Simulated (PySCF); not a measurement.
# CH6GaNSi: core binding energies at several levels of theory

How much do the core binding energies of CH6GaNSi (`[SiH3]C#[N+][GaH3-]`) depend on the level of theory, and what does each level cost?

The runs use PySCF 2.14.0, with density-fitted response routines of our own; the level of theory stands in each step. All values are computed, except where a source is named. Atoms count from 0, in the outputs and in this text.

### 1 Starting geometry

10 atoms, charge 0, multiplicity 1; geometry from: UFF. The atoms were then displaced at random by about 0.03 Å, so the start is not that level's minimum.

Bonds of the start (Å): Si0–C1 1.90, C1–N2 1.20, N2–Ga3 1.71, Si0–H4 1.49, Si0–H5 1.42, Si0–H6 1.42, Ga3–H7 1.63, Ga3–H8 1.65, Ga3–H9 1.70.

### 2 Optimising the geometry at PBE0-D3(BJ)/def2-SVP

The job: settings as JSON, then the geometry in Å.

```
{"job": {"xc": "PBE0", "basis": "def2-SVP", "d3": "d3bj", "grid": 1, "shake": 0.03, "kind": "geom"}, "charge": 0, "multiplicity": 1}
Si     2.477730    -0.254720     0.440810
C      0.593390    -0.058560     0.298190
N     -0.601220     0.032880     0.199920
Ga    -2.299670     0.183560     0.088090
H      2.992010     1.147840     0.494420
H      2.928210    -0.840490    -0.774690
H      2.797500    -0.960640     1.626870
H     -2.850570    -0.517630    -1.273060
H     -2.827010     1.746850     0.136260
H     -3.085700    -0.555830     1.396390
```

Command:

```bash
$ OMP_NUM_THREADS=1 python probes_run.py task.json out
```

One launch serves the whole session: the jobs run in the order shown.

Log:

```text
step   0  E = -2309.81826548  max force = 0.203399
step   1  E = -2309.85874587  max force = 0.057768
step   2  E = -2309.86867866  max force = 0.022878
step   3  E = -2309.87083493  max force = 0.013437
step   4  E = -2309.87155193  max force = 0.009616
step   5  E = -2309.87181323  max force = 0.001027
step   6  E = -2309.87183208  max force = 0.000415
step   7  E = -2309.87183333  max force = 0.000110
optimisation converged
```

Run time: 28 s. Hardware: 1 thread of Arm Neoverse V2, shared host; peak memory 0.43 GiB.

Along the way:

```csv
step,energy from step 0 (eV),largest force component (eV/Å)
0,0.0000,10.4592
1,-1.1015,2.9706
2,-1.3718,1.1764
3,-1.4305,0.6910
4,-1.4500,0.4945
5,-1.4571,0.0528
6,-1.4576,0.0213
7,-1.4577,0.0057
```

Distances of close pairs at the start and the end, largest changes first:

```csv
bond,before (Å),after (Å),change (Å)
N2–Ga3,1.709,2.146,+0.437
Ga3–H9,1.696,1.579,-0.117
Ga3–H8,1.651,1.579,-0.072
Si0–H6,1.417,1.485,+0.068
Si0–H5,1.422,1.485,+0.062
Ga3–H7,1.627,1.579,-0.048
C1–N2,1.202,1.155,-0.048
Si0–C1,1.900,1.873,-0.027
```

The final coordinates are the input of the step that follows.

```csv
at the end point,value
point group (found at 0.08 Å tolerance),C3v
"rotational constants (GHz, main isotopes)","37.278, 0.799, 0.799"
dipole moment (D),7.27
```

### 3 Core-electron binding energies: SCAN, X2C

The job: settings as JSON, then the geometry in Å.

```
{"job": {"kind": "xps"}, "charge": 0, "multiplicity": 1}
Si     2.495508    -0.197512     0.421861
C      0.632766    -0.046224     0.293243
N     -0.515988     0.042422     0.218665
Ga    -2.652902     0.195091     0.095346
H      3.020864     1.187965     0.512704
H      2.942825    -0.895098    -0.809978
H      2.763409    -0.988096     1.649652
H     -2.831468    -0.542343    -1.289131
H     -2.747279     1.770567     0.124275
H     -2.983064    -0.603512     1.416564
```

With the program's defaults for keys left out, this is: delta-SCF UKS SCAN, pcX-2 on the ionised atom, pcseg-1 elsewhere, spin-free X2C.

Log:

```text
ground state, core basis on atom 0 (Si), 145 functions
  cycle   1  E = -2326.21786450  |g| = 3.01e-01
  cycle   2  E = -2326.13133330  |g| = 6.79e-01
  cycle   3  E = -2326.23898796  |g| = 1.64e-01
  cycle   4  E = -2326.24526596  |g| = 2.23e-02
  cycle   5  E = -2326.24537067  |g| = 4.16e-03
  cycle   6  E = -2326.24537745  |g| = 1.24e-03
  cycle   7  E = -2326.24537655  |g| = 5.44e-04
  cycle   8  E = -2326.24537546  |g| = 8.22e-05
  E(ground) = -2326.49442362 Eh
hole in Si 1s of atom 0
  cycle   1  E = -2257.24728531  |g| = 4.35e+00
  cycle   2  E = -2252.82978789  |g| = 2.90e+00
  cycle   3  E = -2232.89336830  |g| = 3.10e+00
  cycle   4  E = -2257.76334715  |g| = 9.07e-01
  cycle   5  E = -2254.23503978  |g| = 1.52e+00
  cycle   6  E = -2258.24047821  |g| = 3.29e-01
  cycle   7  E = -2258.29428648  |g| = 1.07e-01
  cycle   8  E = -2258.29639874  |g| = 6.29e-02
  cycle   9  E = -2258.30029340  |g| = 2.66e-02
  cycle  10  E = -2258.30082964  |g| = 1.32e-02
  cycle  11  E = -2258.30102859  |g| = 3.30e-03
  cycle  12  E = -2258.30103241  |g| = 6.88e-04
  cycle  13  E = -2258.30103348  |g| = 2.91e-04
  E(ion) = -2258.55828610 Eh   <S^2> = 0.7525   hole on atom = 1.000   binding energy = 1848.636 eV
hole in Si 2p of atom 0
  cycle   1  E = -2321.90489203  |g| = 1.23e+00
  cycle   2  E = -2317.52213602  |g| = 2.11e+00
  cycle   3  E = -2321.59154070  |g| = 9.41e-01
  cycle   4  E = -2322.08421831  |g| = 4.98e-01
  cycle   5  E = -2322.21876112  |g| = 1.07e-01
  cycle   6  E = -2322.22155424  |g| = 7.84e-02
  cycle   7  E = -2322.22525991  |g| = 2.00e-02
  cycle   8  E = -2322.22551042  |g| = 7.87e-03
  cycle   9  E = -2322.22558675  |g| = 1.26e-03
  cycle  10  E = -2322.22558744  |g| = 3.11e-04
  E(ion) = -2322.48589188 Eh   <S^2> = 0.7518   hole on atom = 1.002   binding energy = 109.078 eV
  2p3/2 = 108.825 eV   2p1/2 = 109.451 eV
ground state, core basis on atom 1 (C), 134 functions
  cycle   1  E = -2326.15582039  |g| = 6.11e-02
  cycle   2  E = -2326.15566411  |g| = 3.79e-02
  cycle   3  E = -2326.15509948  |g| = 6.27e-02
  cycle   4  E = -2326.15597955  |g| = 7.32e-03
  cycle   5  E = -2326.15599586  |g| = 5.18e-04
  cycle   6  E = -2326.15599900  |g| = 1.57e-04
  E(ground) = -2326.44827410 Eh
hole in C 1s of atom 1
  cycle   1  E = -2314.82780937  |g| = 1.50e+00
  cycle   2  E = -2310.35686743  |g| = 2.59e+00
  cycle   3  E = -2314.81614337  |g| = 9.43e-01
  cycle   4  E = -2315.06321423  |g| = 8.59e-01
  cycle   5  E = -2315.16546086  |g| = 5.83e-01
  cycle   6  E = -2315.38980815  |g| = 1.39e-01
  cycle   7  E = -2315.35235639  |g| = 2.43e-01
  cycle   8  E = -2315.40379095  |g| = 4.45e-02
  cycle   9  E = -2315.40583411  |g| = 8.60e-03
  cycle  10  E = -2315.40593430  |g| = 3.69e-03
  cycle  11  E = -2315.40596641  |g| = 1.34e-03
  cycle  12  E = -2315.40597269  |g| = 7.55e-04
  cycle  13  E = -2315.40597077  |g| = 2.68e-04
  E(ion) = -2315.69658889 Eh   <S^2> = 0.8661   hole on atom = 1.000   binding energy = 292.568 eV
ground state, core basis on atom 2 (N), 134 functions
  cycle   1  E = -2326.16684758  |g| = 7.39e-02
  cycle   2  E = -2326.16623557  |g| = 5.68e-02
  cycle   3  E = -2326.16528589  |g| = 8.66e-02
  cycle   4  E = -2326.16693437  |g| = 4.42e-03
  cycle   5  E = -2326.16694197  |g| = 6.93e-04
  cycle   6  E = -2326.16694079  |g| = 1.40e-04
  E(ground) = -2326.45599478 Eh
hole in N 1s of atom 2
  cycle   1  E = -2310.51063681  |g| = 1.85e+00
  cycle   2  E = -2306.23104846  |g| = 2.64e+00
  cycle   3  E = -2310.33280549  |g| = 1.11e+00
  cycle   4  E = -2311.06440613  |g| = 6.31e-01
  cycle   5  E = -2311.19768169  |g| = 2.83e-01
  cycle   6  E = -2311.22925142  |g| = 5.39e-02
  cycle   7  E = -2311.22932419  |g| = 5.08e-02
  cycle   8  E = -2311.23254998  |g| = 1.55e-02
  cycle   9  E = -2311.23293286  |g| = 6.83e-03
  cycle  10  E = -2311.23306925  |g| = 4.49e-03
  cycle  11  E = -2311.23314017  |g| = 3.69e-03
  cycle  12  E = -2311.23316538  |g| = 1.70e-03
  cycle  13  E = -2311.23317137  |g| = 4.80e-04
  E(ion) = -2311.52201349 Eh   <S^2> = 0.8310   hole on atom = 1.000   binding energy = 406.374 eV
```

Run time: 14 s. Hardware: 1 thread of Arm Neoverse V2, shared host; peak memory 0.44 GiB.

Binding energies by hole, beside the orbital energy of the ground state; the difference holds orbital relaxation and, for a density functional, its self-interaction error:

```csv
hole,stands for,environment,ΔSCF (eV; 2p as the shell's mean),−ε (eV),⟨S²⟩
Si1s on Si0,Si0,"silicon bonded to C, 3 H",1848.64,1795.3,0.753
Si2p on Si0,Si0,"silicon bonded to C, 3 H",109.03,98.1,0.752
C1s on C1,C1,nitrilium-type carbon,292.57 (doubtful),275.9,0.866
N1s on N2,N2,donor nitrogen of a Lewis adduct,406.37,387.9,0.831
```

Doubtful: the ion did not converge, its hole moved, or its ⟨S²⟩ is well above 0.75. Rows just under that mark are hardly safer.

With the spin-orbit splitting: Si0 2p3/2 108.83, 2p1/2 109.45 eV. The table gives each 2p level as the mean over the whole 2p shell (two parts 2p3/2, one part 2p1/2), which differs a little from the single hole in the log.

### 4 X-ray photoelectron lines: B3LYP, X2C

The job, as its differences from that of step 3:

```diff
@@ -1,2 +1,2 @@
-{"job": {"kind": "xps"}, "charge": 0, "multiplicity": 1}
+{"job": {"kind": "xps", "xc": "B3LYP"}, "charge": 0, "multiplicity": 1}
 Si     2.495508    -0.197512     0.421861
```

Method: delta-SCF UKS B3LYP, pcX-2 on the ionised atom, pcseg-1 elsewhere, spin-free X2C.

Log:

```text
ground state, core basis on atom 0 (Si), 145 functions
  cycle   1  E = -2326.40233013  |g| = 2.99e-01
  cycle   2  E = -2326.32728735  |g| = 6.72e-01
  cycle   3  E = -2326.42858679  |g| = 8.58e-02
  cycle   4  E = -2326.43028154  |g| = 1.81e-02
  cycle   5  E = -2326.43034428  |g| = 2.12e-03
  cycle   6  E = -2326.43034484  |g| = 5.61e-04
  cycle   7  E = -2326.43034616  |g| = 1.50e-04
  E(ground) = -2326.43364553 Eh
hole in Si 1s of atom 0
  cycle   1  E = -2257.46983245  |g| = 4.38e+00
  cycle   2  E = -2253.36996752  |g| = 2.81e+00
  cycle   3  E = -2233.77606097  |g| = 3.10e+00
  cycle   4  E = -2258.25710691  |g| = 7.29e-01
  cycle   5  E = -2250.25108257  |g| = 2.09e+00
  cycle   6  E = -2254.97078105  |g| = 1.38e+00
  cycle   7  E = -2258.43284305  |g| = 3.93e-01
  cycle   8  E = -2258.52856290  |g| = 9.56e-02
  cycle   9  E = -2258.53778396  |g| = 5.11e-02
  cycle  10  E = -2258.54021974  |g| = 2.95e-02
  cycle  11  E = -2258.54073305  |g| = 5.50e-03
  cycle  12  E = -2258.54076651  |g| = 1.27e-03
  cycle  13  E = -2258.54076720  |g| = 2.87e-04
  E(ion) = -2258.54405171 Eh   <S^2> = 0.7518   hole on atom = 1.000   binding energy = 1847.370 eV
hole in Si 2p of atom 0
  cycle   1  E = -2322.09732579  |g| = 1.22e+00
  cycle   2  E = -2318.05337103  |g| = 2.03e+00
  cycle   3  E = -2321.92893063  |g| = 8.39e-01
  cycle   4  E = -2322.31540099  |g| = 4.31e-01
  cycle   5  E = -2322.41439998  |g| = 9.16e-02
  cycle   6  E = -2322.41888780  |g| = 4.35e-02
  cycle   7  E = -2322.41987965  |g| = 1.04e-02
  cycle   8  E = -2322.41995207  |g| = 3.31e-03
  cycle   9  E = -2322.41995951  |g| = 6.36e-04
  cycle  10  E = -2322.41995978  |g| = 1.60e-04
  E(ion) = -2322.42325207 Eh   <S^2> = 0.7520   hole on atom = 1.002   binding energy = 109.128 eV
  2p3/2 = 108.868 eV   2p1/2 = 109.490 eV
ground state, core basis on atom 1 (C), 134 functions
  cycle   1  E = -2326.36832921  |g| = 4.76e-02
  cycle   2  E = -2326.36786808  |g| = 5.30e-02
  cycle   3  E = -2326.36820053  |g| = 3.75e-02
  cycle   4  E = -2326.36849265  |g| = 4.97e-03
  cycle   5  E = -2326.36850148  |g| = 5.89e-04
  cycle   6  E = -2326.36850306  |g| = 4.15e-05
  E(ground) = -2326.37169244 Eh
hole in C 1s of atom 1
  cycle   1  E = -2315.04229127  |g| = 1.50e+00
  cycle   2  E = -2310.69451779  |g| = 2.60e+00
  cycle   3  E = -2315.13305269  |g| = 8.58e-01
  cycle   4  E = -2315.35688732  |g| = 7.52e-01
  cycle   5  E = -2315.56355515  |g| = 2.73e-01
  cycle   6  E = -2315.60603543  |g| = 3.76e-02
  cycle   7  E = -2315.60645101  |g| = 1.87e-02
  cycle   8  E = -2315.60681646  |g| = 5.17e-03
  cycle   9  E = -2315.60686404  |g| = 2.69e-03
  cycle  10  E = -2315.60689503  |g| = 1.67e-03
  cycle  11  E = -2315.60689688  |g| = 5.21e-04
  cycle  12  E = -2315.60689750  |g| = 8.37e-05
  E(ion) = -2315.61004319 Eh   <S^2> = 0.8105   hole on atom = 1.000   binding energy = 292.839 eV
ground state, core basis on atom 2 (N), 134 functions
  cycle   1  E = -2326.37667138  |g| = 6.28e-02
  cycle   2  E = -2326.37492903  |g| = 9.82e-02
  cycle   3  E = -2326.37670318  |g| = 3.48e-02
  cycle   4  E = -2326.37695748  |g| = 1.00e-03
  cycle   5  E = -2326.37696067  |g| = 1.90e-04
  E(ground) = -2326.38030283 Eh
hole in N 1s of atom 2
  cycle   1  E = -2310.72929259  |g| = 1.86e+00
  cycle   2  E = -2306.58557239  |g| = 2.66e+00
  cycle   3  E = -2310.76408782  |g| = 9.63e-01
  cycle   4  E = -2311.29692680  |g| = 5.98e-01
  cycle   5  E = -2311.42369457  |g| = 1.93e-01
  cycle   6  E = -2311.43184969  |g| = 7.76e-02
  cycle   7  E = -2311.43840887  |g| = 6.97e-03
  cycle   8  E = -2311.43846636  |g| = 3.02e-03
  cycle   9  E = -2311.43848273  |g| = 2.11e-03
  cycle  10  E = -2311.43849441  |g| = 6.72e-04
  cycle  11  E = -2311.43849501  |g| = 4.94e-04
  E(ion) = -2311.44186234 Eh   <S^2> = 0.7727   hole on atom = 1.000   binding energy = 406.496 eV
```

It took 21 s on 1 thread of Arm Neoverse V2, shared host; peak memory 0.55 GiB.

The holes in one table. −ε is the ground-state orbital energy:

```csv
hole,stands for,environment,ΔSCF (eV; 2p as the shell's mean),−ε (eV),⟨S²⟩
Si1s on Si0,Si0,"silicon bonded to C, 3 H",1847.37,1804.9,0.752
Si2p on Si0,Si0,"silicon bonded to C, 3 H",109.08,100.8,0.752
C1s on C1,C1,nitrilium-type carbon,292.84,279.3,0.811
N1s on N2,N2,donor nitrogen of a Lewis adduct,406.50,391.6,0.773
```

With the spin-orbit splitting: Si0 2p3/2 108.87, 2p1/2 109.49 eV. The table gives each 2p level as the mean over the whole 2p shell (two parts 2p3/2, one part 2p1/2), which differs a little from the single hole in the log.

### 5 Core holes by ΔSCF: PBE0, X2C

The job, as its differences from that of step 4:

```diff
@@ -1,2 +1,2 @@
-{"job": {"kind": "xps", "xc": "B3LYP"}, "charge": 0, "multiplicity": 1}
+{"job": {"kind": "xps", "xc": "PBE0"}, "charge": 0, "multiplicity": 1}
 Si     2.495508    -0.197512     0.421861
```

Level: delta-SCF UKS PBE0, pcX-2 on the ionised atom, pcseg-1 elsewhere, spin-free X2C.

Log:

```text
ground state, core basis on atom 0 (Si), 145 functions
  cycle   1  E = -2325.81507968  |g| = 2.79e-01
  cycle   2  E = -2325.76340120  |g| = 5.83e-01
  cycle   3  E = -2325.83920445  |g| = 7.09e-02
  cycle   4  E = -2325.84034900  |g| = 1.74e-02
  cycle   5  E = -2325.84041149  |g| = 2.52e-03
  cycle   6  E = -2325.84041063  |g| = 9.75e-04
  cycle   7  E = -2325.84041128  |g| = 9.49e-05
  E(ground) = -2325.84358228 Eh
hole in Si 1s of atom 0
  cycle   1  E = -2256.91156216  |g| = 4.38e+00
  cycle   2  E = -2253.09781292  |g| = 2.67e+00
  cycle   3  E = -2233.50298084  |g| = 3.10e+00
  cycle   4  E = -2257.82319128  |g| = 5.76e-01
  cycle   5  E = -2250.41401224  |g| = 2.11e+00
  cycle   6  E = -2254.55954330  |g| = 1.32e+00
  cycle   7  E = -2257.93518363  |g| = 3.00e-01
  cycle   8  E = -2257.97938273  |g| = 4.72e-02
  cycle   9  E = -2257.98156929  |g| = 2.34e-02
  cycle  10  E = -2257.98224116  |g| = 1.02e-02
  cycle  11  E = -2257.98233783  |g| = 3.82e-03
  cycle  12  E = -2257.98234616  |g| = 1.16e-03
  cycle  13  E = -2257.98234781  |g| = 2.35e-04
  E(ion) = -2257.98551338 Eh   <S^2> = 0.7519   hole on atom = 1.000   binding energy = 1846.512 eV
hole in Si 2p of atom 0
  cycle   1  E = -2321.52063718  |g| = 1.21e+00
  cycle   2  E = -2317.79425220  |g| = 1.96e+00
  cycle   3  E = -2321.40819475  |g| = 7.88e-01
  cycle   4  E = -2321.75071525  |g| = 4.05e-01
  cycle   5  E = -2321.83719414  |g| = 8.82e-02
  cycle   6  E = -2321.84153046  |g| = 3.78e-02
  cycle   7  E = -2321.84223012  |g| = 9.44e-03
  cycle   8  E = -2321.84228554  |g| = 2.72e-03
  cycle   9  E = -2321.84229098  |g| = 5.63e-04
  cycle  10  E = -2321.84229149  |g| = 1.94e-04
  E(ion) = -2321.84545888 Eh   <S^2> = 0.7525   hole on atom = 1.002   binding energy = 108.794 eV
  2p3/2 = 108.535 eV   2p1/2 = 109.154 eV
ground state, core basis on atom 1 (C), 134 functions
  cycle   1  E = -2325.77963365  |g| = 6.12e-02
  cycle   2  E = -2325.77935674  |g| = 4.19e-02
  cycle   3  E = -2325.77918770  |g| = 5.12e-02
  cycle   4  E = -2325.77975131  |g| = 4.13e-03
  cycle   5  E = -2325.77975681  |g| = 3.36e-04
  E(ground) = -2325.78287351 Eh
hole in C 1s of atom 1
  cycle   1  E = -2314.47158860  |g| = 1.51e+00
  cycle   2  E = -2310.32786046  |g| = 2.53e+00
  cycle   3  E = -2314.59747943  |g| = 8.19e-01
  cycle   4  E = -2314.83236478  |g| = 6.73e-01
  cycle   5  E = -2315.01201057  |g| = 2.28e-01
  cycle   6  E = -2315.03514126  |g| = 3.74e-02
  cycle   7  E = -2315.03614942  |g| = 1.14e-02
  cycle   8  E = -2315.03630992  |g| = 4.63e-03
  cycle   9  E = -2315.03640106  |g| = 2.70e-03
  cycle  10  E = -2315.03643256  |g| = 1.66e-03
  cycle  11  E = -2315.03643710  |g| = 3.42e-04
  E(ion) = -2315.03949278 Eh   <S^2> = 0.8305   hole on atom = 1.000   binding energy = 292.342 eV
ground state, core basis on atom 2 (N), 134 functions
  cycle   1  E = -2325.78784347  |g| = 7.99e-02
  cycle   2  E = -2325.78637966  |g| = 9.08e-02
  cycle   3  E = -2325.78750698  |g| = 5.45e-02
  cycle   4  E = -2325.78813677  |g| = 9.51e-04
  cycle   5  E = -2325.78813780  |g| = 2.08e-04
  E(ground) = -2325.79139111 Eh
hole in N 1s of atom 2
  cycle   1  E = -2310.15534718  |g| = 1.86e+00
  cycle   2  E = -2306.27202164  |g| = 2.59e+00
  cycle   3  E = -2310.25294653  |g| = 9.20e-01
  cycle   4  E = -2310.74489528  |g| = 5.50e-01
  cycle   5  E = -2310.85355008  |g| = 1.74e-01
  cycle   6  E = -2310.86341809  |g| = 4.94e-02
  cycle   7  E = -2310.86605317  |g| = 5.46e-03
  cycle   8  E = -2310.86611372  |g| = 3.27e-03
  cycle   9  E = -2310.86614196  |g| = 2.11e-03
  cycle  10  E = -2310.86616053  |g| = 7.55e-04
  cycle  11  E = -2310.86616349  |g| = 5.13e-04
  cycle  12  E = -2310.86616535  |g| = 2.33e-04
  E(ion) = -2310.86944897 Eh   <S^2> = 0.7831   hole on atom = 1.000   binding energy = 406.047 eV
```

Wall time 21 s (1 thread of Arm Neoverse V2, shared host); peak memory 0.55 GiB.

The holes in one table. −ε is the ground-state orbital energy:

```csv
hole,stands for,environment,ΔSCF (eV; 2p as the shell's mean),−ε (eV),⟨S²⟩
Si1s on Si0,Si0,"silicon bonded to C, 3 H",1846.51,1808.6,0.752
Si2p on Si0,Si0,"silicon bonded to C, 3 H",108.74,101.5,0.753
C1s on C1,C1,nitrilium-type carbon,292.34,280.7,0.830
N1s on N2,N2,donor nitrogen of a Lewis adduct,406.05,393.5,0.783
```

With the spin-orbit splitting: Si0 2p3/2 108.54, 2p1/2 109.15 eV. The table gives each 2p level as the mean over the whole 2p shell (two parts 2p3/2, one part 2p1/2), which differs a little from the single hole in the log.

[end of part 1 of 3]
